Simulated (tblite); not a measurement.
# C2H9FSi2 (SMILES C[SiH](C)[SiH2]F): GFN1-xTB

Aim: the electronic atomisation energy of C2H9FSi2 at GFN1-xTB, from 5 runs. 

The calculation is run with tblite 0.8.0.

15 further runs of the same task are left out: 15 set aside as unsound or not needed.

**1. The structure to begin with**

The species is C2H9FSi2 (14 atoms), meant as a singlet with charge 0. As SMILES, `C[SiH](C)[SiH2]F`. Geometry: optimised at GFN1-xTB. This is one conformer, not always the lowest.

Bond lengths: C1–Si2 1.916 Å, Si2–C3 1.916 Å, Si2–Si4 2.348 Å, Si4–F5 1.598 Å, C1–H6 1.097 Å, C1–H7 1.097 Å, C1–H8 1.096 Å, Si2–H9 1.468 Å, C3–H10 1.097 Å, C3–H11 1.097 Å, C3–H12 1.096 Å, Si4–H13 1.460 Å, Si4–H14 1.460 Å. Some angles: C1–Si2–C3 108.2°, C1–Si2–Si4 112.1°, C3–Si2–Si4 112.1°, Si2–Si4–F5 109.4°, C1–Si2–H9 105.4°, C3–Si2–H9 105.4°, Si4–Si2–H9 113.2°, Si2–C1–H6 112.6°, Si2–C1–H7 113.0°, Si2–C1–H8 113.1°.

**2. The harmonic vibrations at GFN1-xTB**

The input, molecule.xyz:

```xyz
14
start geometry
C     -0.512053    -0.379941     1.773784
Si    -0.027258    -0.571862    -0.069897
C      1.851752    -0.234656    -0.232342
Si    -1.299420     0.820344    -1.468587
F     -1.046449     2.347666    -1.071619
H      0.074793    -1.030513     2.434099
H     -0.366538     0.640069     2.150618
H     -1.563560    -0.621599     1.969221
H     -0.194041    -1.999086    -0.369630
H      2.126642     0.793381     0.034407
H      2.454299    -0.884107     0.414787
H      2.229711    -0.388642    -1.250022
H     -2.751427     0.690345    -1.391243
H     -0.989652     0.789300    -2.894875
```

The input, script.py:

```python
import json
import numpy as np
from tblite.interface import Calculator
from tblite.interface import symbols_to_numbers
from ase.data import atomic_masses

symbols = list(map(str, np.loadtxt("molecule.xyz", skiprows=2, usecols=0, dtype=str, ndmin=1)))
numbers = np.array(symbols_to_numbers(symbols))
positions = np.loadtxt("molecule.xyz", skiprows=2, usecols=(1, 2, 3), ndmin=2) / 0.529177210903

calculator = Calculator("GFN1-xTB", numbers, positions, charge=0, uhf=0)
calculator.set("verbosity", 0)
calculator.set("accuracy", 0.01)
res = calculator.singlepoint()
h = 0.005  # bohr
n = positions.size
H, D = np.zeros((n, n)), np.zeros((n, 3))
for a in range(n):
    g, d = [], []
    for sign in (1, -1):
        x = positions.ravel().copy()
        x[a] += sign * h
        calculator.update(x.reshape(-1, 3))
        y = calculator.singlepoint()
        g.append(y.get('gradient').ravel())
        d.append(y.get('dipole'))
    H[a], D[a] = (g[0] - g[1]) / (2 * h), (d[0] - d[1]) / (2 * h)
mass = np.repeat(atomic_masses[numbers], 3)
H = (H + H.T) / 2 / np.sqrt(np.outer(mass, mass))
# project out translations and rotations
com = positions - atomic_masses[numbers] @ positions / atomic_masses[numbers].sum()
T = [np.tile(v, len(numbers)) for v in np.eye(3)] + [np.cross(com, v).ravel() for v in np.eye(3)]
U, sv, _ = np.linalg.svd((np.array(T) * np.sqrt(mass)).T)
Q = U[:, (sv > 1e-3 * sv.max()).sum():]
w, V = np.linalg.eigh(Q.T @ H @ Q)
freq = np.sign(w) * np.sqrt(np.abs(w)) * 5140.487
inten = (((Q @ V).T / np.sqrt(mass)) @ D) ** 2
inten = inten.sum(axis=1) * 974.88
print(f"E = {res.get('energy'):.8f} Eh, max gradient {np.abs(res.get('gradient')).max():.2e} Eh/bohr")
print("mode   frequency/cm^-1   IR/(km/mol)")
for i, (v, s) in enumerate(zip(freq, inten), 1):
    print(f"{i:4d} {v:14.2f} {s:14.3f}")
zpe = freq[freq > 0].sum() / 2 / 219474.63
print(f"imaginary modes: {(freq < -10).sum()}, zero-point energy {zpe:.6f} Eh = {zpe * 27.211386:.4f} eV")
out = {k: np.asarray(res.get(k)).tolist() for k in ("energy", "gradient", "charges", "dipole", "orbital-energies", "orbital-occupations")}
out.update(symbols=symbols, positions=(positions * 0.529177210903).tolist(), frequencies=freq.tolist(), intensities=inten.tolist(), zpe=zpe)
json.dump(out, open("results.json", "w"))
```

On the command line:

```console
$ python script.py
```

Standard output:

```text
E = -18.01183158 Eh, max gradient 2.09e-05 Eh/bohr
mode   frequency/cm^-1   IR/(km/mol)
   1          18.26          1.012
   2          84.39          3.371
   3         106.42          1.807
   4         138.35          0.000
   5         148.42          0.181
   6         178.67          6.548
   7         230.46         13.951
   8         413.35         71.232
   9         426.95         14.161
  10         554.65          1.761
  11         599.54         66.068
  12         629.05         17.836
  13         644.36         27.631
  14         649.76         28.066
  15         697.58        182.380
  16         716.49        532.574
  17         745.87        671.600
  18         756.23        121.565
  19         779.02        184.154
  20         803.24        142.772
  21         876.54        286.617
  22        1327.01         60.287
  23        1327.83         27.908
  24        1436.67          2.279
  25        1438.02          5.923
  26        1439.65          3.027
  27        1442.45          6.858
  28        2109.15        320.687
  29        2152.61        444.390
  30        2163.70        178.724
  31        2952.60          2.269
  32        2953.52          4.051
  33        2981.29         19.849
  34        2981.39          8.199
  35        2986.75         11.070
  36        2987.37         16.657
imaginary modes: 0, zero-point energy 0.097682 Eh = 2.6581 eV
```

It took 2.8 s on 1 thread of Intel Xeon at 2.50GHz (Skylake/Cascade Lake), shared host.

**3. The C atom: a single-point energy at GFN1-xTB**

The input, calc.py:

```python
# GFN1-xTB single point with ASE
import json
import numpy as np
from ase import Atom, Atoms
from tblite.ase import TBLite
from ase.units import kcal, mol as mol_
from ase.units import Debye

molecule = Atoms([
    Atom("C", (0.000000, 0.000000, 0.000000)),
])
start = molecule.get_positions()

molecule.calc = TBLite(
    method="GFN1-xTB",
    charge=0,
    multiplicity=3,
    accuracy=0.1,
    spin_polarization=1.0,
    verbosity=0,
)
print(f"E: {molecule.get_potential_energy() / (kcal / mol_):.6f} kcal/mol")
print(f"Dipole: {np.linalg.norm(molecule.get_dipole_moment()) / Debye:.4f} D")
for a, q in zip(molecule, molecule.get_charges()):
    print(f"{a.symbol}{a.index + 1} {q:+.4f}")
json.dump(dict(energy=molecule.get_potential_energy(), forces=molecule.get_forces().tolist(), dipole=molecule.get_dipole_moment().tolist(), charges=molecule.get_charges().tolist(),
               symbols=molecule.get_chemical_symbols(), start=start.tolist(), final=molecule.positions.tolist()), open("results.json", "w"))
```

Run the same way, it converges to -1.78467 Eh (log not shown).

**4. The F atom: the energy at GFN1-xTB**

The input, script.py:

```python
# GFN1-xTB single point
import json
import numpy as np
from tblite.interface import Calculator

symbols = ["F"]
numbers = np.array([9])
positions = np.array([
    [0.000000, 0.000000, 0.000000],
]) / 0.52917721  # angstrom to bohr

xtb = Calculator("GFN1-xTB", numbers, positions, charge=0, uhf=1)
xtb.set("verbosity", 0)
xtb.set("accuracy", 0.1)
xtb.add("spin-polarization", 1.0)
sp = xtb.singlepoint()

print(f"Energy: {sp.get('energy') * 27.211386:.8f} eV")
eps = np.atleast_2d(sp.get("orbital-energies")) * 27.211386
occ = np.atleast_2d(sp.get("orbital-occupations"))
filled = occ.sum(axis=0) if eps.shape[0] == 1 else occ[0]
homo = np.nonzero(filled > 0.5)[0].max()
print("  MO   occupation   energy/eV")
for i in range(max(0, homo - 4), min(eps.shape[1], homo + 5)):
    print(f"{i + 1:4d} {filled[i]:10.4f} {eps[0, i]:12.4f}")
mu = sp.get("dipole") * 2.541746
print(f"dipole: {np.linalg.norm(mu):.4f} D, components " + " ".join(f"{c:.4f}" for c in mu))
q = sp.get("charges")
print("Charges:", " ".join(f"{s}{i + 1}={c:+.4f}" for i, (s, c) in enumerate(zip(symbols, q))))
out = {k: np.asarray(sp.get(k)).tolist() for k in ("energy", "gradient", "charges", "dipole", "orbital-energies", "orbital-occupations")}
out.update(symbols=symbols, positions=(positions * 0.529177210903).tolist())
json.dump(out, open("results.json", "w"))
```

Run the same way, it converges to -5.01191 Eh (log not shown).

**5. The H atom: a single-point energy at GFN1-xTB**

The input, molecule.xyz:

```xyz
1

H      0.000000     0.000000     0.000000
```

The input, xtb_job.py:

```python
import json
import numpy as np
from tblite.interface import Calculator
from tblite.interface import symbols_to_numbers

symbols = list(map(str, np.loadtxt("molecule.xyz", skiprows=2, usecols=0, dtype=str, ndmin=1)))
numbers = np.array(symbols_to_numbers(symbols))
positions = np.loadtxt("molecule.xyz", skiprows=2, usecols=(1, 2, 3), ndmin=2) / 0.52917721

tb = Calculator("GFN1-xTB", numbers, positions, charge=0, uhf=1)
tb.set("verbosity", 0)
tb.set("accuracy", 0.1)
tb.add("spin-polarization", 1.0)
res = tb.singlepoint()

print(f"E(total): {res.get('energy') * 2625.4996:.8f} kJ/mol")
eps = np.atleast_2d(res.get("orbital-energies")) * 27.211386
occ = np.atleast_2d(res.get("orbital-occupations"))
filled = occ.sum(axis=0) if eps.shape[0] == 1 else occ[0]
homo = np.nonzero(filled > 0.5)[0].max()
print(f"HOMO {eps[0, homo]:.4f} eV")
if homo + 1 < eps.shape[1]:
    print(f"LUMO {eps[0, homo + 1]:.4f} eV, gap {eps[0, homo + 1] - eps[0, homo]:.4f} eV")
mu = res.get("dipole") * 2.541746
print(f"Dipole moment: {np.linalg.norm(mu):.4f} D, components " + " ".join(f"{c:.4f}" for c in mu))
q = res.get("charges")
print("Charges:", " ".join(f"{s}{i + 1}={c:+.4f}" for i, (s, c) in enumerate(zip(symbols, q))))
out = {k: np.asarray(res.get(k)).tolist() for k in ("energy", "gradient", "charges", "dipole", "orbital-energies", "orbital-occupations")}
out.update(symbols=symbols, positions=(positions * 0.529177210903).tolist())
json.dump(out, open("results.json", "w"))
```

Run the same way, it converges to -0.43724 Eh (log not shown).

**6. The Si atom: a single-point energy at GFN1-xTB**

The input, run.py:

```python
# GFN1-xTB single point with ASE
import json
import numpy as np
from ase import Atoms
from tblite.ase import TBLite
from ase.units import kJ, mol as mol_
from ase.units import Debye

mol = Atoms(
    symbols=["Si"],
    positions=[
        [0.000000, 0.000000, 0.000000],
    ],
)
start = mol.get_positions()

mol.calc = TBLite(
    method="GFN1-xTB",
    charge=0,
    multiplicity=3,
    accuracy=0.1,
    spin_polarization=1.0,
    verbosity=0,
)
print(f"E: {mol.get_potential_energy() / (kJ / mol_):.6f} kJ/mol")
print(f"Dipole: {np.linalg.norm(mol.get_dipole_moment()) / Debye:.4f} D")
for a, q in zip(mol, mol.get_charges()):
    print(f"{a.symbol}{a.index + 1} {q:+.4f}")
json.dump(dict(energy=mol.get_potential_energy(), forces=mol.get_forces().tolist(), dipole=mol.get_dipole_moment().tolist(), charges=mol.get_charges().tolist(),
               symbols=mol.get_chemical_symbols(), start=start.tolist(), final=mol.positions.tolist()), open("results.json", "w"))
```

Run the same way, it converges to -1.65220 Eh (log not shown).

**7. Outcome**

Level: GFN1-xTB.

| quantity | value |
| --- | --- |
| molecule: total energy | -18.01183 Eh |
| molecule: dipole moment | 1.44 D |
| molecule: HOMO energy | -11.14 eV |
| molecule: LUMO energy | -6.65 eV |
| molecule: HOMO–LUMO gap | 4.49 eV |
| molecule: largest force on an atom | 0.001 eV/Å |
| molecule: lowest harmonic wavenumber | 18 cm⁻¹ |
| molecule: highest harmonic wavenumber | 2987 cm⁻¹ |
| molecule: zero-point energy | 256.5 kJ/mol |
| C atom: total energy | -1.78467 Eh |
| C atom: dipole moment | 0.00 D |
| C atom: largest force on an atom | 0.000 eV/Å |
| F atom: total energy | -5.01191 Eh |
| F atom: dipole moment | 0.00 D |
| F atom: HOMO energy (as the program lists it) | -18.09 eV |
| F atom: largest force on an atom | 0.000 eV/Å |
| H atom: total energy | -0.43724 Eh |
| H atom: dipole moment | 0.00 D |
| H atom: HOMO energy (as the program lists it) | -12.87 eV |
| H atom: largest force on an atom | 0.000 eV/Å |
| Si atom: total energy | -1.65220 Eh |
| Si atom: dipole moment | 0.00 D |
| Si atom: largest force on an atom | 0.000 eV/Å |
| electronic atomisation energy | 59.620 eV |

Taking the molecule apart into free atoms costs 59.62 eV (1375 kcal/mol), before zero-point energy and without spin-orbit coupling. Tight-binding and semi-empirical models aren't fitted to free atoms, so this value can be far from the true one. All 36 modes (molecule) are real, though the softest (18 cm⁻¹) is within numerical noise.
